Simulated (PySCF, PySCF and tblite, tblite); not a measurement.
# propiophenone (C9H10O): conformers and averaged spectra, part 3 of 3

PySCF and tblite. Atoms count from 0. The steps go on from the part before.

### Step 11. Shieldings, conformer 2: PBE0/pcSseg-1 in acetonitrile

The job: settings as JSON, then the geometry in Å.

```
{"job": {"xc": "PBE0", "basis": "pcSseg-1", "solvent": "acetonitrile", "grid": 0, "kind": "nmr", "pop": false}, "charge": 0, "multiplicity": 1}
C     -2.516500     0.675300     0.074208
C     -2.166539    -0.812092     0.027330
C     -0.916797    -1.050973    -0.794576
O     -0.951021    -1.677663    -1.830194
C      0.348523    -0.445081    -0.303339
C      1.347737    -0.188151    -1.242595
C      2.545724     0.382528    -0.859774
C      2.768108     0.692831     0.472175
C      1.790325     0.424341     1.416362
C      0.585872    -0.137818     1.035034
H     -1.716781     1.251683     0.533449
H     -3.428232     0.825357     0.647765
H     -2.677504     1.054353    -0.932369
H     -2.982791    -1.370104    -0.434961
H     -2.018655    -1.193777     1.038867
H      1.157843    -0.441329    -2.275155
H      3.308538     0.583706    -1.597273
H      3.703987     1.137762     0.776406
H      1.968279     0.654609     2.456657
H     -0.155263    -0.354801     1.788948
```

Output:

```text
final grid: 17064 points
cycle   1  E = -423.4670041242  dE =  1.678e+00  |g| = 7.883e-01  |ddm| = 4.319e+00
cycle   2  E = -423.2095541291  dE =  2.574e-01  |g| = 1.420e+00  |ddm| = 2.478e+00
cycle   3  E = -423.5870120772  dE = -3.775e-01  |g| = 1.675e-01  |ddm| = 1.845e+00
cycle   4  E = -423.5934336748  dE = -6.422e-03  |g| = 4.782e-02  |ddm| = 2.016e-01
cycle   5  E = -423.5939381253  dE = -5.045e-04  |g| = 1.297e-02  |ddm| = 5.600e-02
cycle   6  E = -423.5939751493  dE = -3.702e-05  |g| = 4.282e-03  |ddm| = 1.313e-02
cycle   7  E = -423.5939795052  dE = -4.356e-06  |g| = 1.384e-03  |ddm| = 4.459e-03
cycle   8  E = -423.5939799474  dE = -4.422e-07  |g| = 2.980e-04  |ddm| = 1.811e-03
cycle   9  E = -423.5939799670  dE = -1.963e-08  |g| = 7.486e-05  |ddm| = 5.184e-04
cycle  10  E = -423.5939799681  dE = -1.094e-09  |g| = 2.853e-05  |ddm| = 9.389e-05
cycle  11  E = -423.5939799683  dE = -1.991e-10  |g| = 5.794e-06  |ddm| = 3.432e-05
converged SCF energy = -423.5939799683

GIAO shielding tensors (ppm)
atom      isotropic    diamagn.    paramagn.     s11        s22        s33       span
  0 C      172.171     248.943     -76.772    160.463    170.936    185.112     24.649
  1 C      147.937     253.789    -105.852    128.277    140.154    175.381     47.103
  2 C      -27.390     245.817    -273.208   -110.766    -67.474     96.069    206.835
  3 O     -268.867     401.945    -670.811   -809.813   -338.288    341.502   1151.315
  4 C       46.637     264.928    -218.291    -46.373     22.164    164.119    210.492
  5 C       51.675     249.025    -197.350    -56.635     28.109    183.551    240.187
  6 C       51.893     254.015    -202.122    -58.581     34.180    180.079    238.660
  7 C       46.643     254.293    -207.650    -66.383     26.358    179.954    246.337
  8 C       52.399     253.613    -201.213    -58.020     35.204    180.014    238.034
  9 C       50.512     251.907    -201.395    -48.798     22.922    177.411    226.209
 10 H       30.387      31.828      -1.442     25.165     31.019     34.976      9.811
 11 H       30.178      27.943       2.235     26.175     26.745     37.614     11.440
 12 H       30.642      29.930       0.712     26.722     28.442     36.762     10.040
 13 H       29.122      29.784      -0.663     25.405     27.918     34.043      8.638
 14 H       28.051      31.639      -3.588     24.527     27.960     31.666      7.139
 15 H       23.316      32.918      -9.601     19.213     23.103     27.633      8.420
 16 H       23.604      29.390      -5.786     20.040     24.189     26.583      6.543
 17 H       23.531      28.999      -5.468     20.339     23.816     26.438      6.099
 18 H       23.642      30.278      -6.636     20.096     24.007     26.823      6.728
 19 H       23.324      33.730     -10.406     19.610     22.047     28.314      8.704
```

Wall time 22 s (1 thread of Intel Xeon at 2.60GHz, shared host); peak memory 1.1 GiB.

This run: HOMO -7.39 eV, LUMO -1.60 eV; dipole 4.34 D.

The input is unsound on purpose (integration grid far too coarse), so these values are not to be used.

### Step 12. Averages: properties at PBE0/pcSseg-1 in acetonitrile (faulty)

The job: settings as JSON, then the geometry in Å.

```
{"job": {"study": "conf", "smiles": "CCC(=O)c1ccccc1", "search": {"seed": 2695, "n_embed": 90, "ff_keep": 18, "window": 3.0, "nmax": 4, "temps": [250, 273.15, 298.15, 323.15, 373.15], "t_ref": 298.15, "order": 0.0005}, "level": {"nmr": {"xc": "PBE0", "basis": "pcSseg-1", "solvent": "acetonitrile", "grid": 0}, "change": "integration grid far too coarse", "top": 3}, "kind": "conf"}, "charge": 0, "multiplicity": 1}
C     -3.399986    -0.233884     0.237883
C     -1.940661    -0.624646     0.045213
C     -1.015911     0.568557     0.185893
O     -1.437024     1.679082     0.420661
C      0.442266     0.316841     0.021537
C      1.302746     1.408289     0.150441
C      2.667650     1.254675     0.009345
C      3.195746     0.003170    -0.263657
C      2.352247    -1.088611    -0.393003
C      0.984919    -0.937838    -0.252181
H     -3.689992     0.510333    -0.499449
H     -3.545438     0.197719     1.224893
H     -4.044171    -1.103657     0.134235
H     -1.794264    -1.057728    -0.947468
H     -1.650597    -1.374151     0.785786
H      0.871040     2.375014     0.363439
H      3.321122     2.108361     0.111554
H      4.262484    -0.123287    -0.375529
H      2.763762    -2.064597    -0.605411
H      0.348913    -1.802963    -0.357218
```

Output:

```text
conformer  sym    E(xTB)   E(DFT)   G(298.15 K)  weight  dipole/D
    1     Cs      0.000    0.000    0.000   0.8973    4.211
    2     C1      0.210    1.214    1.284   0.1027    4.340

mean shielding (ppm) by class
class atoms           250 K   273.15 K   298.15 K   323.15 K   373.15 K
  0 C  0            177.317    177.226    177.128    177.031    176.848
  1 C  1            150.847    150.796     150.74    150.685    150.582
  2 C  2            -22.109    -22.202    -22.303    -22.402     -22.59
  3 O  3           -244.184    -244.62   -245.093   -245.557   -246.434
  4 C  4             46.964     46.958     46.952     46.946     46.934
  5 C  5,9           52.008     51.992     51.974     51.957     51.925
  6 C  6,8           52.373     52.369     52.365      52.36     52.352
  7 C  7             46.007     46.018     46.031     46.043     46.065
  8 H  10,11,12       30.39      30.39      30.39      30.39     30.391
  9 H  13,14         28.356      28.36     28.364     28.369     28.377
 10 H  15,19         23.062     23.067     23.072     23.077     23.086
 11 H  16,18         23.621     23.621     23.621     23.622     23.622
 12 H  17            23.531     23.531     23.531     23.531     23.531
```

Wall time 44 s (1 thread of Intel Xeon at 2.60GHz, shared host). This counts the runs that the step sums up.

These numbers rest on a deliberate fault (integration grid far too coarse) and serve as a test alone.

Against the first level, at 298 K (shieldings, ppm; largest changes first):

```
   atoms  mPW1PW91/pcSseg-1 in chloroform  PBE0/pcSseg-1 in acetonitrile (faulty)  change
      O3                           -255.8                                  -245.1   +10.7
      C2                            -21.2                                   -22.3    -1.1
      C4                             45.9                                    47.0    +1.0
      C0                            176.1                                   177.1    +1.0
  C5, C9                             51.0                                    52.0    +1.0
  C6, C8                             51.7                                    52.4    +0.7
      C1                            150.3                                   150.7    +0.4
      C7                             45.7                                    46.0    +0.3
     H17                            23.73                                   23.53   -0.20
H16, H18                            23.81                                   23.62   -0.19
```

Weights: from B3LYP/def2-SVP in chloroform energies 1: 97 %, 2: 3 %; from PBE0/pcSseg-1 in acetonitrile energies 1: 90 %, 2: 10 % (with a dispersion term where the level has one and the same thermal terms, so they don't follow from the SCF energies alone). Times: 3.7 min and 44 s.

### Step 13. Outcome

This closing draws on all 3 parts.

```
                                             quantity                                                value
                                           conformers  2; the first in weight is no. 1 (Cs), 97 % at 298 K
                              root-mean-square dipole                                               3.57 D
averaged ¹³C shifts (mPW1PW91/pcSseg-1 in chloroform)    208.0, 141.0, 140.8, 135.7, 135.0, 36.4, 10.6 ppm
 averaged ¹H shifts (mPW1PW91/pcSseg-1 in chloroform)                     8.55, 8.01, 7.93, 3.20, 1.31 ppm
```

**Reading.** At 298 K conformer 1 holds 97 % of the ensemble (98 % at 250 K, 94 % at 373 K). Against 5 measured ¹H shifts the average misses by 0.44 ppm, the leading conformer alone by 0.44 ppm. Against 2 measured ¹³C shifts the average misses by 3.5 ppm, the leading conformer alone by 3.4 ppm. Vibration is missing from the shifts, so part of that gap is not the functional's. The level with a deliberate fault (integration grid far too coarse) differs from the sound values by up to 10.7 ppm; the change from mPW1PW91/pcSseg-1 in chloroform to PBE0/pcSseg-1 in acetonitrile (faulty) is part of that gap.
